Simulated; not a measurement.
# EuPd2As2 (I4/mmm): from the listed cell to zero pressure

Aim: the volume at which the pressure of EuPd2As2 (I4/mmm) vanishes.

Computed with an electronic-structure code (DFT PBE, scalar-relativistic, plane waves, PAW, unless a step's input says otherwise).

4 further runs of the same task are left out: 4 set aside as unsound or not needed.

**1. The system as given**

It takes space group I4/mmm (No. 139, tetragonal). The conventional cell has a = 4.330 Å, b = 4.330 Å, c = 10.170 Å, α = 90.00°, β = 90.00°, γ = 90.00°. Eu (site symmetry 4/mmm) is surrounded by 8 As at 3.31 Å and 8 Pd at 3.34 Å. Around Pd (site symmetry -4m2) lie 4 As at 2.52 Å. Around As (site symmetry 4mm) lie 1 As at 2.50 Å and 4 Pd at 2.52 Å and 4 Eu at 3.31 Å.

As a file:

```cif
data_structure
_symmetry_space_group_name_H-M 'I4/mmm'
_symmetry_Int_Tables_number 139
_cell_length_a 4.3298
_cell_length_b 4.3298
_cell_length_c 10.1700
_cell_angle_alpha 90.000
_cell_angle_beta 90.000
_cell_angle_gamma 90.000
_cell_volume 190.66
loop_
_atom_site_label
_atom_site_type_symbol
_atom_site_symmetry_multiplicity
_atom_site_Wyckoff_symbol
_atom_site_fract_x
_atom_site_fract_y
_atom_site_fract_z
_atom_site_occupancy
Eu1 Eu 2 a 0.00000 0.00000 0.00000 1
Pd1 Pd 4 d 0.00000 0.50000 0.25000 1
As1 As 4 e 0.00000 0.00000 0.37720 1
```

Starting moments: Eu 7.00 μB.

**2. First run, at the start cell**

File input.yaml:

```yaml
crystal:
  lattice:
    - [-2.1649, 2.1649, 5.085]
    - [2.1649, -2.1649, 5.085]
    - [2.1649, 2.1649, -5.085]
  atoms:
    - { symbol: Eu, position: [0.0, 0.0, 0.0], spin: 7.0 }
    - { symbol: Pd, position: [0.75, 0.25, 0.5] }
    - { symbol: Pd, position: [0.25, 0.75, 0.5] }
    - { symbol: As, position: [0.3772, 0.3772, 0.0] }
    - { symbol: As, position: [0.6228, 0.6228, 0.0] }
basis:
  ecutwfc: 420
  ecutrho_ratio: 4
kpoints:
  mp_grid: { grid: [14, 14, 14] }
hamiltonian:
  xc: pbe
scf:
  occupations: { method: gaussian, width: 0.05 }
output:
  forces: true
  stress: true
  eigenvalues: true
  populations: true
magnetization:
  spin_polarized: true
relax:
  f_tol: 0.01
  max_steps: 60
  cell: { stress_tol: 0.04 }
```

Launch:

```sh
$ dft run input.yaml --threads 4 --pin off --max-ram 10240MiB --backend cpu --events-out ev --progress --plain --runs-dir out
```

Standard output:

```text
Warning: RAYON_NUM_THREADS=4 ignored (pool sized by the plan → 4); use --threads N
Eu: projections on atomic orbitals take those of the free atom [Kr 4d10] 4f7 5s2 5p6 5d0 6s2, of charge +0.00 (hamiltonian.pseudopotentials.projection_atoms); the dataset's partial waves leave at most 1.0e-3 of an orbital's norm unspanned inside its sphere
Engine: dft, aarch64-unknown-linux-gnu
Pseudopotentials: kind: paw
Pseudopotential: Eu, paw, valence charge 17, recommended cutoff 420 eV (normal), Eu.paw
Pseudopotential: Pd, paw, valence charge 18, recommended cutoff 420 eV (normal), Pd.paw
Pseudopotential: As, paw, valence charge 15, recommended cutoff 420 eV (normal), As.paw
Functional definition: PBE
  parameter kappa = 0.804
  parameter beta = 0.06672455060314922
  exchange = pbe_x(kappa = kappa, mu = beta*pi^2/3)
  correlation = pbe_c(beta = beta)
Crystal: 5 atoms, lattice volume = 95.329 Å³
Basis set: ecut = 420 eV, 1865 PW (Γ), exchange–correlation on 80×80×80 points (8 copies of the dense FFT grid, shifted against one another)
Bands: 54, of which v1, the nominal top of the filled ones, is band 42 counted from 1 (41 counted from 0)
Symmetry: 16 space group operations
Space group: I4/mmm (ITA 139), of the structure as read, at distance tolerance 4.6e-5 Å
Magnetic group: BNS 139.531 (UNI 1191), of the structure as read, at distance tolerance 4.6e-5 Å
k-points: 244 of 2744
Non-local potential: Eu, projectors of the file, l = 0: 3, l = 1: 2, l = 2: 2, l = 3: 3
Non-local potential: Pd, projectors of the file, l = 0: 2, l = 1: 2, l = 2: 2, l = 3: 1
Non-local potential: As, projectors of the file, l = 0: 2, l = 1: 2, l = 2: 3, l = 3: 1
PAW form: soft (Blöchl's): semilocal exchange-correlation on the pseudo side does not see the compensation charge
PAW one-centre angular grid: Eu, 590 points (default); XC on 64 Gauss nodes
PAW one-centre angular grid: Pd, 590 points (default); XC on 64 Gauss nodes
PAW one-centre angular grid: As, 590 points (default); XC on 64 Gauss nodes
Initial density: superposition of atomic densities (chi_scale 0.1, normalization cell)
Starting moments: Σ|m| = 7 μB on 1 of 5 sites
Initial wavefunctions: pseudopotential atomic-orbital guess
Functional: x = pbe(κ = 0.804, μ = 0.2195149727645171), c = pbe(β = 0.06672455060314922)
SCF iter   1: F=—  HF=-32433.028805 eV  |F-HF|=—  |Δ(HF+E_count)|=         —  Δρ=9.73e-2 (↑9.73e-2 ↓8.60e-2)  dr2=5.39e1  dr2_m=5.25e-1  M=6.994 μB ∫|m|=7.277 μB  β_m=0.30  ethr=3.10e-3  ⟨swp⟩=6.0  Hψ=88681  notcnv=0  defer=5
Mixer restart at iter 1: flushing history
preconditioner: auto → Kerker (q_TF=auto, 2.666 Å⁻¹)  [metal: Δε(μ)=0.000 eV  Ē_g=9.198 eV  σ=0.050 eV  W_gap=0.00  n_scr=32 (ndim 8)  ℏωp=25.5 eV  f_vac=0.000  D(μ)=7.92/eV (n_scr^D=102)]
spin=Collinear: Kerker preconditioning applied to the charge; magnetization (m = ρ↑ − ρ↓) channel mixes plain (no charge-response kernel on spin).
SCF iter   2: F=—  HF=-32428.334274 eV  |F-HF|=—  |Δ(HF+E_count)|=    4.69e0  Δρ=2.56e-2 (↑2.56e-2 ↓2.17e-2)  dr2=2.41e0  dr2_m=1.25e-1  M=6.706 μB ∫|m|=6.938 μB  β_m=0.33  ethr=3.10e-3  ⟨swp⟩=3.0  Hψ=58577  notcnv=0  defer=1760
SCF iter   3: F=—  HF=-32428.257486 eV  |F-HF|=—  |Δ(HF+E_count)|=   7.68e-2  Δρ=1.68e-2 (↑1.68e-2 ↓1.29e-2)  dr2=6.06e-1  dr2_m=6.25e-2  M=6.706 μB ∫|m|=6.916 μB  β_m=0.61  ethr=2.90e-3  ⟨swp⟩=2.1  Hψ=34974  notcnv=0  defer=1729
SCF iter   4: F=—  HF=-32428.452706 eV  |F-HF|=—  |Δ(HF+E_count)|=   1.95e-1  Δρ=3.06e-3 (↑3.06e-3 ↓2.62e-3)  dr2=3.38e-2  dr2_m=2.54e-4  M=6.750 μB ∫|m|=6.922 μB  β_m=0.62  ethr=7.30e-4  ⟨swp⟩=3.3  Hψ=48773  notcnv=0  defer=1736
SCF iter   5: F=—  HF=-32428.452524 eV  |F-HF|=—  |Δ(HF+E_count)|=   1.82e-4  Δρ=3.50e-3 (↑3.50e-3 ↓1.38e-3)  dr2=2.90e-2  dr2_m=1.52e-3  M=6.782 μB ∫|m|=6.946 μB  β_m=0.70  ethr=4.08e-5  ⟨swp⟩=3.2  Hψ=48225  notcnv=0  defer=1719
SCF iter   6: F=—  HF=-32428.459345 eV  |F-HF|=—  |Δ(HF+E_count)|=   6.82e-3  Δρ=1.36e-3 (↑1.36e-3 ↓1.24e-3)  dr2=1.21e-2  dr2_m=1.63e-5  M=6.799 μB ∫|m|=6.956 μB  β_m=0.70  ethr=3.49e-5  ⟨swp⟩=2.9  Hψ=48762  notcnv=0  defer=1723
SCF iter   7: F=—  HF=-32428.457781 eV  |F-HF|=—  |Δ(HF+E_count)|=   1.56e-3  Δρ=8.49e-4 (↑8.49e-4 ↓7.93e-4)  dr2=5.07e-3  dr2_m=4.33e-6  M=6.802 μB ∫|m|=6.958 μB  β_m=0.80  ethr=1.46e-5  ⟨swp⟩=2.1  Hψ=39209  notcnv=0  defer=1719
SCF iter   8: F=—  HF=-32428.456946 eV  |F-HF|=—  |Δ(HF+E_count)|=   8.34e-4  Δρ=4.94e-4 (↑4.94e-4 ↓3.47e-4)  dr2=8.72e-4  dr2_m=2.27e-5  M=6.800 μB ∫|m|=6.954 μB  β_m=0.87  ethr=6.11e-6  ⟨swp⟩=2.1  Hψ=32722  notcnv=0  defer=1719
SCF iter   9: F=—  HF=-32428.457066 eV  |F-HF|=—  |Δ(HF+E_count)|=   1.20e-4  Δρ=1.68e-4 (↑1.68e-4 ↓6.50e-5)  dr2=3.64e-5  dr2_m=4.57e-6  M=6.795 μB ∫|m|=6.949 μB  β_m=0.94  ethr=1.05e-6  ⟨swp⟩=2.1  Hψ=41406  notcnv=0  defer=1726
SCF iter  10: F=—  HF=-32428.456567 eV  |F-HF|=—  |Δ(HF+E_count)|=   4.99e-4  Δρ=3.36e-5 (↑3.36e-5 ↓2.41e-5)  dr2=3.91e-6  dr2_m=1.37e-7  M=6.793 μB ∫|m|=6.948 μB  β_m=0.97  ethr=4.38e-8  ⟨swp⟩=2.0  Hψ=44366  notcnv=0  defer=1726
SCF iter  11: F=—  HF=-32428.456568 eV  |F-HF|=—  |Δ(HF+E_count)|=   7.92e-7  Δρ=1.08e-5 (↑1.08e-5 ↓9.44e-6)  dr2=4.15e-7  dr2_m=5.99e-9  M=6.793 μB ∫|m|=6.947 μB  β_m=0.98  ethr=4.71e-9  ⟨swp⟩=2.0  Hψ=44634  notcnv=0  defer=1726
SCF iter  12: F=—  HF=-32428.456568 eV  |F-HF|=—  |Δ(HF+E_count)|=   3.59e-8  Δρ=3.27e-6 (↑3.27e-6 ↓2.95e-6)  dr2=4.40e-8  dr2_m=3.74e-10  M=6.793 μB ∫|m|=6.947 μB  β_m=0.94  ethr=5.00e-10  ⟨swp⟩=2.1  Hψ=45355  notcnv=0  defer=1726
SCF iter  13: F=-32428.456568 eV  HF=-32428.456568 eV  |F-HF|=2.18e-8  |Δ(HF+E_count)|=  4.55e-10  Δρ=4.54e-6 (↑4.54e-6 ↓6.50e-7)  dr2=2.33e-8  dr2_m=4.20e-9  M=6.793 μB ∫|m|=6.947 μB  ethr=5.30e-11  ⟨swp⟩=10.4  Hψ=119210  notcnv=0
SCF 1 converged in 13 iterations: F = -32428.456568 eV  dr2 = 2.33e-8
relax step   1: F+E_penalty+E_count = -32428.45656786 eV  Δ(F+E_penalty+E_count) = +0.000e0 eV  max|allowed force component| = 2.481e-1 eV/Å  Δτ_max = 0.0000 Å  P = +3.639 GPa  Ω = 95.329 Å³  (13 SCF iters, dr2 threshold 1.00e-7 eV, accepted)
[... 22 lines left out ...]
relax step   2: F+E_penalty+E_count = -32428.49387594 eV  Δ(F+E_penalty+E_count) = -3.731e-2 eV  max|allowed force component| = 2.438e-2 eV/Å  Δτ_max = 0.0076 Å  P = -0.540 GPa  Ω = 99.248 Å³  energy of the carried Pulay correction = -1.472e-3 eV  (12 SCF iters, dr2 threshold 5.00e-7 eV, accepted)
[... 14 lines left out ...]
relax step   3: F+E_penalty+E_count = -32428.49594307 eV  Δ(F+E_penalty+E_count) = -2.067e-3 eV  max|allowed force component| = 3.719e-4 eV/Å  Δτ_max = 0.0027 Å  P = -0.059 GPa  Ω = 98.688 Å³  energy of the carried Pulay correction = -1.266e-3 eV  (8 SCF iters, dr2 threshold 5.00e-7 eV, accepted)
[... 16 lines left out ...]
relax step   4: F+E_penalty+E_count = -32428.49632055 eV  Δ(F+E_penalty+E_count) = -3.775e-4 eV  max|allowed force component| = 5.854e-4 eV/Å  Δτ_max = 0.0029 Å  P = +0.036 GPa  Ω = 98.541 Å³  energy of the carried Pulay correction = -1.211e-3 eV  (10 SCF iters, dr2 threshold 5.39e-8 eV, accepted)
[... 14 lines left out ...]
relax step   5: F+E_penalty+E_count = -32428.49632457 eV  Δ(F+E_penalty+E_count) = -4.019e-6 eV  max|allowed force component| = 1.688e-3 eV/Å  Δτ_max = 0.0004 Å  P = +0.007 GPa  Ω = 98.565 Å³  energy of the carried Pulay correction = -1.220e-3 eV  (9 SCF iters, dr2 threshold 1.20e-8 eV, accepted)
[... 17 lines left out ...]
relax step   6: F+E_penalty+E_count = -32428.49747787 eV  Δ(F+E_penalty+E_count) = -1.153e-3 eV  max|allowed force component| = 1.809e-3 eV/Å  Δτ_max = 0.0000 Å  P = +0.001 GPa  Ω = 98.565 Å³  stress off target by 5.62e-3 GPa  SCF on the basis re-selected at this cell (its energy is not comparable with the rows above)  (11 SCF iters)
basis re-selected at this cell: Δ(F+E_penalty+E_count) = -1.153e-3 eV, ΔP = -0.006 GPa vs the last step (what re-selecting the basis moved, of the pressure what is left beyond the Pulay correction that the steps carried, after the strain that the cell walked since its last selection, with what the two solves' SCF thresholds leave and, on support functions, any second-order correction that the steps lacked; it is no measure of the basis error at this ecutwfc). The dense FFT grid was sized anew with the basis: this SCF ran on 45×45×45 points, the steps before it on 40×40×40, so part of this shift can come from that change (see relax.cell in the input reference). This SCF's stress stands 5.62e-3 GPa from its target on what of the cell is left free (relax.cell.stress_tol is 4.00e-2 GPa) and its largest allowed force component is 1.81e-3 eV/Å (relax.f_tol is 1.00e-2 eV/Å): within both
SCF converged after 11 iterations
Magnetization: 6.7996 μB (44.8998 up, 38.1002 down)
Absolute magnetization: 6.9563 μB (∫|ρ↑−ρ↓|, with the PAW one-centre terms)
Spin contamination: 0.1073 ħ² per cell (⟨S²⟩ above its minimum at these occupations)
Per-site moments (μB) at R_I (Å): [(6.732877715490437, 1.3726397994078121), (-0.015454509069182708, 1.0537469141402582), (-0.01545450906918267, 1.0537469141402582), (-0.017305811436121803, 1.042186576556375), (-0.01730581143612173, 1.042186576556375)]
Free energy (F): -32428.497478 eV
Harris-Foulkes:  -32428.497478 eV  (|F-HF|=0.00e0)
Internal energy: -32428.493999 eV  (E = F + TS)
E sigma→0 (E₀):  -32428.495739 eV
Entropy (-TS):   -0.003478 eV (-0.696 meV/atom)
Fermi energy:    14.937174 eV
--- Per-component energies (eV) ---
  E_band       = -752.642538
  E_kinetic    = 1591.248009
  E_local      = -9392.214795  (includes V_loc(G=0)·N_el)
  E_nonlocal   = -436.338321
  E_hartree    = 4346.015297
  E_xc         = -676.221788
  E_vxc        = -789.068973  (∫ρ·V_xc dr)
  E_paw        = -17559.399804  (= ΣΔE_a)
  E_vpaw       = -418.299546  (= ΣTr[D̂ρ^β])
  E_aug_tail   = 0.000441  (compensation charges beyond the density's cutoff)
  E_ewald      = -10301.583037
  E_smearing   = -0.003478  (= −TS)
  E_closure    = -0.000000  (closes the sum)
  Σ components = -32428.497478   (vs F -32428.497478, Δ=0.00e0)
--- Forces (eV/Å), atoms counted from 1 ---
  atom   1  Eu     0.00000000     0.00000000     0.00000000
  atom   2  Pd    -0.00000000    -0.00000000     0.00000000
  atom   3  Pd     0.00000000    -0.00000000     0.00000000
  atom   4  As    -0.00000000    -0.00000000    -0.00180885
  atom   5  As    -0.00000000     0.00000000     0.00180885
  max |Σ_I F_I| component: 2.17e-17 eV/Å
--- Stress (GPa, compression-positive) ---
       -0.001552       0.000000      -0.000000
        0.000000      -0.001552       0.000000
       -0.000000       0.000000       0.005619
  P = ⅓ Tr σ = 0.0008 GPa (0.008 kbar)
--- Band table (eV; the first three rows and the last of 488) ---
  k-point 0 ↑: bands = ["-69.5983", "-69.5906", "-35.3784", "-35.3742", "-35.3742", "-35.3663", "-35.3150", "-35.3150", "-26.3061", "-21.1709", "-21.1195", "-21.1195", "-21.0897", "-21.0897", "-21.0813", "-21.0401", "-21.0382", "-21.0369", "-21.0331", "-5.0489", "-5.0391", "-5.0391", "1.9836", "4.5576", "8.5133", "10.0616", "10.0616", "10.7591", "11.2104", "11.6011", "11.6011", "12.3397", "12.3892", "12.8150", "13.3717", "13.3717", "13.6638", "14.4137", "14.4137", "14.6460", "14.6905", "14.7056", "14.7094", "14.7094", "14.9396", "15.6995", "15.6995", "16.4479", "18.0005", "18.5442", "19.1080", "19.1242", "20.2436", "20.2436"]
[... 3 lines left out ...]
--- Relaxed structure (5 steps of the walk, 5 accepted, 1 SCFs on fresh bases) ---
  F+E_penalty+E_count = -32428.49747787 eV   max|allowed force component| = 1.809e-3 eV/Å   (the final SCF, on the basis selected at the relaxed cell)
  cell:  # Å, volume = 98.5654 Å³
    - [-2.1768305306329356, 2.1768305306329356, 5.200141982008345]
    - [2.1768305306329356, -2.1768305306329356, 5.200141982008345]
    - [2.1768305306329356, 2.1768305306329356, -5.200141982008345]
  atoms:
    - { symbol: Eu, position: [1.705726131737285e-20, 1.7057261317371608e-20, -1.1649106121340215e-33] }
    - { symbol: Pd, position: [0.7500000000000001, 0.24999999999999994, 0.5000000000000001] }
    - { symbol: Pd, position: [0.24999999999999994, 0.7500000000000001, 0.5000000000000001] }
    - { symbol: As, position: [0.3785363495071256, 0.3785363495071256, 3.129734124335637e-33] }
    - { symbol: As, position: [0.6214636504928744, 0.6214636504928744, 3.154159212855352e-33] }
--- Löwdin populations: 5 sites ---
  site symbol       q [e]    m [muB]
     0     Eu     17.1817     6.8863
     1     Pd     17.2988    -0.0108
     2     Pd     17.2988    -0.0108
     3     As     15.4047    -0.0355
     4     As     15.4047    -0.0355
  spilling = 0.004954 (of n_electrons = 83.000000)
```

Wall time 6 min (4 threads of Arm Neoverse V1, shared host); peak memory 1.8 GiB.

Step by step:

| step | energy from step 1 (meV/atom) | largest force component (eV/Å) | pressure (GPa) | volume (Å³/atom) |
| --- | --- | --- | --- | --- |
| 1 | 0.0 | 0.248 | 3.64 | 19.066 |
| 2 | -7.5 | 0.024 | -0.54 | 19.850 |
| 3 | -7.9 | 0.000 | -0.06 | 19.738 |
| 4 | -8.0 | 0.001 | 0.04 | 19.708 |
| 5 | -8.0 | 0.002 | 0.01 | 19.713 |
| 6 | -8.2 | 0.002 | 0.00 | 19.713 |

Step 1 is the start. Step 6 repeats the geometry before it on a plane-wave basis chosen anew for the final cell, which shifts the energy by -0.2 meV/atom.

In short: volume 19.713 Å³/atom, pressure 0.00 GPa, no gap, moments in the atoms' spheres Eu 6.73 μB.

**3. Summary of results**

| quantity | value |
| --- | --- |
| volume | 19.713 Å³/atom |
| pressure | 0.00 GPa |
| conventional cell | a = 4.354 Å, b = 4.354 Å, c = 10.400 Å, α = 90.00°, β = 90.00°, γ = 90.00° |
| gap on the mesh | none (metal) |
| moments in the spheres | Eu 6.73 μB |

What this shows: The volume went from 19.07 to 19.71 Å³/atom (+3.4 %), where 0.00 GPa is left. Only the order of the starting moments is followed; others weren't tried in this session. No U acts on the 4f shell, so its levels can lie too near the Fermi level. Spin–orbit coupling is left out, though the cell holds Eu; it splits the 4f levels.
